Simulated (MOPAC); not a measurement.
# PM6-D3H4 run of YCl3 (SMILES [Cl][Y]([Cl])[Cl])

Aim: the vertical ionisation energy of YCl3 at PM6-D3H4, from 2 runs. 

The results are computed with MOPAC 23.2.5.

3 further runs of the same task are left out: 3 set aside as unsound or not needed.

**1. The molecule**

YCl3 has 4 atoms, charge 0, and is taken as a singlet. As SMILES, `[Cl][Y]([Cl])[Cl]`. Geometry: optimised at PM6-D3H4.

Bond lengths: Cl1–Y2 2.475 Å, Y2–Cl3 2.475 Å, Y2–Cl4 2.475 Å. Angles: Cl1–Y2–Cl3 120.0°, Cl1–Y2–Cl4 120.0°, Cl3–Y2–Cl4 120.0°.

**2. Vibrational wavenumbers at PM6-D3H4**

File mol.mop:

```
PM6-D3H4 FORCE THERMO AUX(PRECISION=6) T=10M THREADS=1
Cl3Y charge 0
[Cl][Y]([Cl])[Cl]
Cl    -1.851689 +1    -1.123150 +1     1.194375 +1
Y     -0.012408 +1    -0.090119 +1    -0.099548 +1
Cl     2.328550 +1    -0.777801 +1     0.314387 +1
Cl    -0.513721 +1     1.629802 +1    -1.806812 +1
```

Launch:

```
$ mopac mol.mop
```

mol.out:

```text
MOPAC v23.2.5
PM6-D3H4 CALCULATION RESULTS

 *  PM6-D3H4   - CORRECT DISPERSION AND HYDROGEN BOND TERMS USING THE D3H4 METHOD
 *  FORCE      - FORCE CALCULATION SPECIFIED
 *  THREADS=1  - MULTI-THREADING NOT USED
 *  AUX        - OUTPUT AUXILIARY INFORMATION
 *  THERMO     - THERMODYNAMIC QUANTITIES TO BE CALCULATED
PM6-D3H4 FORCE THERMO AUX(PRECISION=6) T=10M THREADS=1
 Cl3Y charge 0
 [Cl][Y]([Cl])[Cl]
   ATOM   CHEMICAL          X               Y               Z
  NUMBER   SYMBOL      (ANGSTROMS)     (ANGSTROMS)     (ANGSTROMS)

     1      Cl         -1.85168900  *  -1.12315000  *   1.19437500  *
     2       Y         -0.01240800  *  -0.09011900  *  -0.09954800  *
     3      Cl          2.32855000  *  -0.77780100  *   0.31438700  *
     4      Cl         -0.51372100  *   1.62980200  *  -1.80681200  *

          CARTESIAN COORDINATES

    NO.       ATOM           X           Y           Z

     1        Cl         -1.8517     -1.1232      1.1944
     2         Y         -0.0124     -0.0901     -0.0995
     3        Cl          2.3285     -0.7778      0.3144
     4        Cl         -0.5137      1.6298     -1.8068

           Empirical Formula: Cl3 Y  =     4 atoms

      MOLECULAR POINT GROUP   :   D3h

      RHF CALCULATION, NO. OF DOUBLY OCCUPIED LEVELS = 12

          HEAT OF FORMATION =    -176.785565 KCALS/MOLE

          CARTESIAN COORDINATE DERIVATIVES

   NUMBER  ATOM         X            Y            Z

     1      Cl     -0.000222     0.004710     0.000422
     2       Y      0.004555    -0.007540    -0.001266
     3      Cl     -0.004068     0.000637     0.000422
     4      Cl     -0.000265     0.002193     0.000422

 DIPOLE           X         Y         Z       TOTAL
 POINT-CHG.     0.001    -0.002    -0.000     0.003
 HYBRID         0.000    -0.000    -0.000     0.000
 SUM            0.001    -0.003    -0.000     0.003

          GRADIENT NORM =   0.01113

          MOLECULAR WEIGHT =  195.26

          ROTATIONAL CONSTANTS IN CM(-1)

          A =    0.05177408   B =    0.05174645   C =    0.02588013

           PRINCIPAL MOMENTS OF INERTIA IN UNITS OF 10**(-40)*GRAM-CM**2

          A =      540.6711   B =      540.9598   C =     1081.6309

          ORIENTATION OF MOLECULE IN FORCE CALCULATION

    NO.       ATOM         X         Y         Z

     1         Cl      -2.4747   -0.0002   -0.0000
     2          Y       0.0001   -0.0002   -0.0000
     3         Cl       1.2364    2.1436   -0.0000
     4         Cl       1.2381   -2.1430    0.0001

    FIRST DERIVATIVES WILL BE USED IN THE CALCULATION OF SECOND DERIVATIVES

          ESTIMATED TIME TO COMPLETE CALCULATION =        0.38 SECONDS

    FOR POINT-GROUP D3h  THERE ARE  12 UNIQUE SYMMETRY FUNCTIONS.

 STEP:   1 TIME =     0.02 SECS, INTEGRAL =      0.02 TIME LEFT:    599.97
 STEP:   2 TIME =     0.02 SECS, INTEGRAL =      0.03 TIME LEFT:    599.95
 STEP:   3 TIME =     0.02 SECS, INTEGRAL =      0.05 TIME LEFT:    599.93
 STEP:   4 TIME =     0.02 SECS, INTEGRAL =      0.07 TIME LEFT:    599.91
 STEP:   5 TIME =     0.02 SECS, INTEGRAL =      0.09 TIME LEFT:    599.90
 STEP:   6 TIME =     0.02 SECS, INTEGRAL =      0.10 TIME LEFT:    599.88
 STEP:   7                       INTEGRAL =      0.10 TIME LEFT:    599.88
 STEP:   8                       INTEGRAL =      0.10 TIME LEFT:    599.88
 STEP:   9                       INTEGRAL =      0.10 TIME LEFT:    599.88
 STEP:  10                       INTEGRAL =      0.10 TIME LEFT:    599.88
 STEP:  11                       INTEGRAL =      0.10 TIME LEFT:    599.88
 STEP:  12                       INTEGRAL =      0.10 TIME LEFT:    599.88

(To convert to Hartree/Bohr^2, multiply by (10^(-21) x N x a0^2)/(4.184 x 627.51) =  0.0642)

           FORCE MATRIX IN MILLIDYNES/ANGSTROM

                 Cl  1       Y  2      Cl  3      Cl  4
 ------------------------------------------------------
    Cl    1   1.789131
     Y    2   1.667454   3.569358
    Cl    3   0.093795   1.667429   1.789131
    Cl    4   0.093741   1.667479   0.093741   1.789131

          HEAT OF FORMATION =    -176.785565 KCALS/MOLE

          ZERO POINT ENERGY       1.759 KCAL/MOL

           NORMAL COORDINATE ANALYSIS (Total motion = 1 Angstrom)

   Root No.       1         2         3         4         5         6

                 1 E'      1 E'      1 A2"     1 A1'     2 E'      2 E'

                  59.3      59.3      87.9     305.8     358.9     358.9

           1    0.0236   -0.1420    0.0000    0.3333    0.3813    0.1223
           2    0.3864    0.0657   -0.0000    0.0001   -0.0015    0.0046
           3   -0.0000   -0.0000   -0.2383    0.0000    0.0000   -0.0000
           4    0.0248   -0.1485   -0.0000   -0.0000   -0.2253   -0.0723
           5   -0.1470   -0.0250    0.0000    0.0000   -0.0740    0.2203
           6    0.0000   -0.0000    0.2851    0.0000   -0.0000   -0.0000
           7   -0.2710    0.2185    0.0000   -0.1666    0.1466   -0.1339
           8    0.0295   -0.2319   -0.0000   -0.2887    0.2607   -0.2249
           9   -0.0000    0.0000   -0.2383    0.0000   -0.0000   -0.0000
          10    0.1853    0.2960    0.0000   -0.1667    0.0371    0.1929
          11   -0.0472    0.2291   -0.0000    0.2886   -0.0736   -0.3320
          12    0.0000   -0.0000   -0.2384   -0.0000    0.0000    0.0000

           MASS-WEIGHTED COORDINATE ANALYSIS (NORMAL COORDINATES)

   Root No.       1         2         3         4         5         6

                 1 E'      1 E'      1 A2"     1 A1'     2 E'      2 E'

                  59.3      59.3      87.9     305.8     358.9     358.9

           1    0.0476   -0.2489    0.0000    0.5774    0.6164    0.2024
           2    0.6840    0.1312   -0.0000    0.0001   -0.0024    0.0075
           3   -0.0000   -0.0000   -0.3895    0.0000    0.0000   -0.0000
           4    0.0792   -0.4122   -0.0000   -0.0000   -0.5767   -0.1895
           5   -0.4122   -0.0792    0.0000    0.0000   -0.1895    0.5767
           6    0.0000   -0.0000    0.7380    0.0000   -0.0000   -0.0000
           7   -0.4904    0.3734    0.0000   -0.2885    0.2370   -0.2213
           8    0.0618   -0.4068   -0.0000   -0.5001    0.4214   -0.3718
           9   -0.0000    0.0000   -0.3895    0.0000   -0.0000   -0.0000
          10    0.3174    0.5281    0.0000   -0.2888    0.0599    0.3190
          11   -0.0930    0.4010   -0.0000    0.4999   -0.1189   -0.5490
          12    0.0000   -0.0000   -0.3897   -0.0000    0.0000    0.0000

          DESCRIPTION OF VIBRATIONS

 VIBRATION          2    1E'         ATOM PAIR     ENERGY CONTRIBUTION    RADIAL
 FREQUENCY            59.35         Y 2 -- Cl4         +46.2% (158.8%)      0.3%
 TRANSITION DIPOLE   2.1879         Y 2 -- Cl3         +35.7% (139.6%)      1.6%
 TRAVEL (Ang.)       0.2941         Cl1 -- Y 2         +18.1% ( 99.4%)     37.6%
 REDUCED MASS       13.1338
 EFFECTIVE MASS     71.7815
 FORCE CONSTANT      0.0273

 VIBRATION          3    1A2"        ATOM PAIR     ENERGY CONTRIBUTION    RADIAL
 FREQUENCY            87.88         Y 2 -- Cl4         +33.3% ( 69.7%)      0.0%
 TRANSITION DIPOLE   3.9081         Cl1 -- Y 2         +33.3% ( 69.7%)      0.0%
 TRAVEL (Ang.)       0.1631         Y 2 -- Cl3         +33.3% ( 69.7%)      0.0%
 REDUCED MASS       28.8272
 EFFECTIVE MASS     61.5739
 FORCE CONSTANT      0.1312

 VIBRATION          4    1A1'        ATOM PAIR     ENERGY CONTRIBUTION    RADIAL
 FREQUENCY           305.84         Cl1 -- Y 2         +33.3% ( 55.2%)    100.0%
 TRANSITION DIPOLE   0.0000         Y 2 -- Cl3         +33.3% ( 55.2%)    100.0%
 TRAVEL (Ang.)       0.1366         Y 2 -- Cl4         +33.3% ( 55.2%)    100.0%
 REDUCED MASS       11.8177
 EFFECTIVE MASS     35.4530
 FORCE CONSTANT      0.6513

 VIBRATION          6    2E'         ATOM PAIR     ENERGY CONTRIBUTION    RADIAL
 FREQUENCY           358.90         Y 2 -- Cl4         +54.1% ( 83.7%)     99.0%
 TRANSITION DIPOLE   6.8966         Y 2 -- Cl3         +30.8% ( 63.2%)     77.9%
 TRAVEL (Ang.)       0.0991         Cl1 -- Y 2         +15.0% ( 44.1%)     32.2%
 REDUCED MASS       19.1422
 EFFECTIVE MASS     52.3641
 FORCE CONSTANT      1.4528

      SYMMETRY NUMBER FOR POINT-GROUP D3h =  6

          SYSTEM IS A GROUND STATE

 [Cl][Y]([Cl])[Cl]
 Cl3Y charge 0

          MOLECULE IS NOT LINEAR

          THERE ARE  6 GENUINE VIBRATIONS IN THIS SYSTEM
          THIS THERMODYNAMICS CALCULATION IS LIMITED TO
          MOLECULES WHICH HAVE NO INTERNAL ROTATIONS

                    CALCULATED THERMODYNAMIC PROPERTIES
                                          *
   TEMP. (K)   PARTITION FUNCTION   H.O.F.    ENTHALPY  HEAT CAPACITY ENTROPY
                                   KCAL/MOL   CAL/MOLE    CAL/K/MOL  CAL/K/MOL

 298.00  VIB.     0.8910D+02                  2197.7680    10.6804    16.2971
         ROT.     0.1057D+06                   888.2803     2.9808    25.9704
         INT.     0.9422D+07                  3086.0483    13.6612    42.2676
         TRA.     0.2638D+28                  1480.4672     4.9680    41.7105
         TOT.                     -176.786    4566.5154    18.6293    83.9781

 200.00  VIB.     0.2326D+02                  1199.0443     9.5297    12.2483
         ROT.     0.5814D+05                   596.1613     2.9808    24.7818
         INT.     0.1352D+07                  1795.2055    12.5105    37.0301
         TRA.     0.1450D+28                   993.6021     4.9680    39.7294
         TOT.                     -178.563    2788.8077    17.4785    76.7594

 210.00  VIB.     0.2700D+02                  1295.2150     9.7016    12.7175
         ROT.     0.6256D+05                   625.9693     2.9808    24.9272
         INT.     0.1689D+07                  1921.1843    12.6824    37.6447
         TRA.     0.1561D+28                  1043.2822     4.9680    39.9718
         TOT.                     -178.388    2964.4666    17.6504    77.6165

 220.00  VIB.     0.3126D+02                  1393.0231     9.8575    13.1725
         ROT.     0.6708D+05                   655.7774     2.9808    25.0659
         INT.     0.2097D+07                  2048.8005    12.8383    38.2383
         TRA.     0.1673D+28                  1092.9623     4.9680    40.2029
         TOT.                     -178.210    3141.7629    17.8063    78.4412

 230.00  VIB.     0.3608D+02                  1492.3167     9.9990    13.6138
         ROT.     0.7170D+05                   685.5855     2.9808    25.1984
         INT.     0.2587D+07                  2177.9022    12.9798    38.8122
         TRA.     0.1789D+28                  1142.6424     4.9680    40.4237
         TOT.                     -178.032    3320.5446    17.9478    79.2359

 240.00  VIB.     0.4152D+02                  1592.9596    10.1276    14.0421
         ROT.     0.7643D+05                   715.3935     2.9808    25.3252
         INT.     0.3174D+07                  2308.3531    13.1084    39.3674
         TRA.     0.1907D+28                  1192.3226     4.9680    40.6351
         TOT.                     -177.851    3500.6757    18.0764    80.0025

 250.00  VIB.     0.4766D+02                  1694.8298    10.2446    14.4580
         ROT.     0.8126D+05                   745.2016     2.9808    25.4469
         INT.     0.3873D+07                  2440.0314    13.2255    39.9049
         TRA.     0.2027D+28                  1242.0027     4.9680    40.8379
         TOT.                     -177.670    3682.0340    18.1935    80.7428

 260.00  VIB.     0.5455D+02                  1797.8181    10.3514    14.8619
         ROT.     0.8618D+05                   775.0097     2.9808    25.5638
         INT.     0.4702D+07                  2572.8277    13.3322    40.4257
         TRA.     0.2150D+28                  1291.6828     4.9680    41.0328
         TOT.                     -177.488    3864.5105    18.3002    81.4585

 270.00  VIB.     0.6229D+02                  1901.8268    10.4489    15.2544
         ROT.     0.9120D+05                   804.8177     2.9808    25.6763
         INT.     0.5681D+07                  2706.6445    13.4297    40.9307
         TRA.     0.2275D+28                  1341.3629     4.9680    41.2203
         TOT.                     -177.304    4048.0074    18.3977    82.1510

 280.00  VIB.     0.7094D+02                  2006.7683    10.5381    15.6361
         ROT.     0.9631D+05                   834.6258     2.9808    25.7847
         INT.     0.6832D+07                  2841.3941    13.5189    41.4208
         TRA.     0.2403D+28                  1391.0430     4.9680    41.4010
         TOT.                     -177.120    4232.4370    18.4869    82.8217

 290.00  VIB.     0.8059D+02                  2112.5640    10.6199    16.0073
         ROT.     0.1015D+06                   864.4339     2.9808    25.8893
         INT.     0.8182D+07                  2976.9979    13.6007    41.8966
         TRA.     0.2532D+28                  1440.7231     4.9680    41.5753
         TOT.                     -176.934    4417.7209    18.5687    83.4719

 300.00  VIB.     0.9134D+02                  2219.1434    10.6950    16.3686
         ROT.     0.1068D+06                   894.2419     2.9808    25.9904
         INT.     0.9757D+07                  3113.3853    13.6758    42.3590
         TRA.     0.2665D+28                  1490.4032     4.9680    41.7437
         TOT.                     -176.748    4603.7885    18.6438    84.1027

 310.00  VIB.     0.1033D+03                  2326.4430    10.7640    16.7204
         ROT.     0.1122D+06                   924.0500     2.9808    26.0881
         INT.     0.1159D+08                  3250.4930    13.7448    42.8086
         TRA.     0.2799D+28                  1540.0833     4.9680    41.9066
         TOT.                     -176.562    4790.5763    18.7128    84.7152

 320.00  VIB.     0.1165D+03                  2434.4058    10.8277    17.0632
         ROT.     0.1177D+06                   953.8580     2.9808    26.1827
         INT.     0.1371D+08                  3388.2638    13.8085    43.2460
         TRA.     0.2935D+28                  1589.7634     4.9680    42.0644
         TOT.                     -176.374    4978.0272    18.7765    85.3103

 330.00  VIB.     0.1312D+03                  2542.9800    10.8864    17.3973
         ROT.     0.1232D+06                   983.6661     2.9808    26.2745
         INT.     0.1617D+08                  3526.6461    13.8672    43.6718
         TRA.     0.3074D+28                  1639.4435     4.9680    42.2172
         TOT.                     -176.186    5166.0896    18.8352    85.8890

 340.00  VIB.     0.1474D+03                  2652.1192    10.9407    17.7231
         ROT.     0.1289D+06                  1013.4742     2.9808    26.3635
         INT.     0.1900D+08                  3665.5933    13.9215    44.0866
         TRA.     0.3215D+28                  1689.1236     4.9680    42.3655
         TOT.                     -175.997    5354.7169    18.8895    86.4521

 350.00  VIB.     0.1653D+03                  2761.7811    10.9910    18.0410
         ROT.     0.1346D+06                  1043.2822     2.9808    26.4499
         INT.     0.2225D+08                  3805.0633    13.9718    44.4909
         TRA.     0.3358D+28                  1738.8037     4.9680    42.5096
         TOT.                     -175.808    5543.8670    18.9398    87.0004

 360.00  VIB.     0.1850D+03                  2871.9275    11.0377    18.3513
         ROT.     0.1404D+06                  1073.0903     2.9808    26.5338
         INT.     0.2597D+08                  3945.0178    14.0185    44.8851
         TRA.     0.3503D+28                  1788.4838     4.9680    42.6495
         TOT.                     -175.619    5733.5016    18.9865    87.5346

 370.00  VIB.     0.2066D+03                  2982.5237    11.0810    18.6543
         ROT.     0.1463D+06                  1102.8984     2.9808    26.6155
         INT.     0.3023D+08                  4085.4221    14.0618    45.2698
         TRA.     0.3650D+28                  1838.1639     4.9680    42.7856
         TOT.                     -175.428    5923.5860    19.0298    88.0554

 380.00  VIB.     0.2303D+03                  3093.5381    11.1214    18.9504
         ROT.     0.1523D+06                  1132.7064     2.9808    26.6950
         INT.     0.3507D+08                  4226.2445    14.1022    45.6454
         TRA.     0.3798D+28                  1887.8440     4.9680    42.9181
         TOT.                     -175.238    6114.0886    19.0702    88.5635

 390.00  VIB.     0.2563D+03                  3204.9418    11.1589    19.2397
         ROT.     0.1583D+06                  1162.5145     2.9808    26.7724
         INT.     0.4058D+08                  4367.4563    14.1397    46.0122
         TRA.     0.3949D+28                  1937.5242     4.9680    43.0472
         TOT.                     -175.047    6304.9805    19.1078    89.0593

 400.00  VIB.     0.2848D+03                  3316.7086    11.1940    19.5227
         ROT.     0.1645D+06                  1192.3226     2.9808    26.8479
         INT.     0.4683D+08                  4509.0311    14.1748    46.3706
         TRA.     0.4102D+28                  1987.2043     4.9680    43.1729
         TOT.                     -174.856    6496.2354    19.1428    89.5435

   *: NOTE: HEATS OF FORMATION ARE RELATIVE TO THE
            ELEMENTS IN THEIR STANDARD STATE AT 298K
              (=  Standard Enthalpy of Formation).

            Hvib:  Zero-point energy is not included.
                   frequencies of less than zero cm-1 are not included.
            Hrot = (3/2)RT
            Htra = (3/2)RT + pV = (5/2)RT

            Heat capacity is Cp, not Cv

           FORCE CONSTANT IN CARTESIAN COORDINATES (Millidynes/A)

    ATOM   CHEMICAL       X               Y               Z
   NUMBER   SYMBOL  FORCE CONSTANT  FORCE CONSTANT  FORCE CONSTANT

      1      Cl        1.788548        0.036249        0.025385
      2       Y        2.519183        2.519183        0.220369
      3      Cl        0.473929        1.350868        0.025385
      4      Cl        0.474719        1.350078        0.025385

 *                    *
 * JOB ENDED NORMALLY *
 *                    *

 TOTAL JOB TIME:             0.12 SECONDS

 == MOPAC DONE ==
```

Run time: 0.14 s. Hardware: 1 thread of Arm Neoverse N1, shared host.

[end of part 1 of 2]
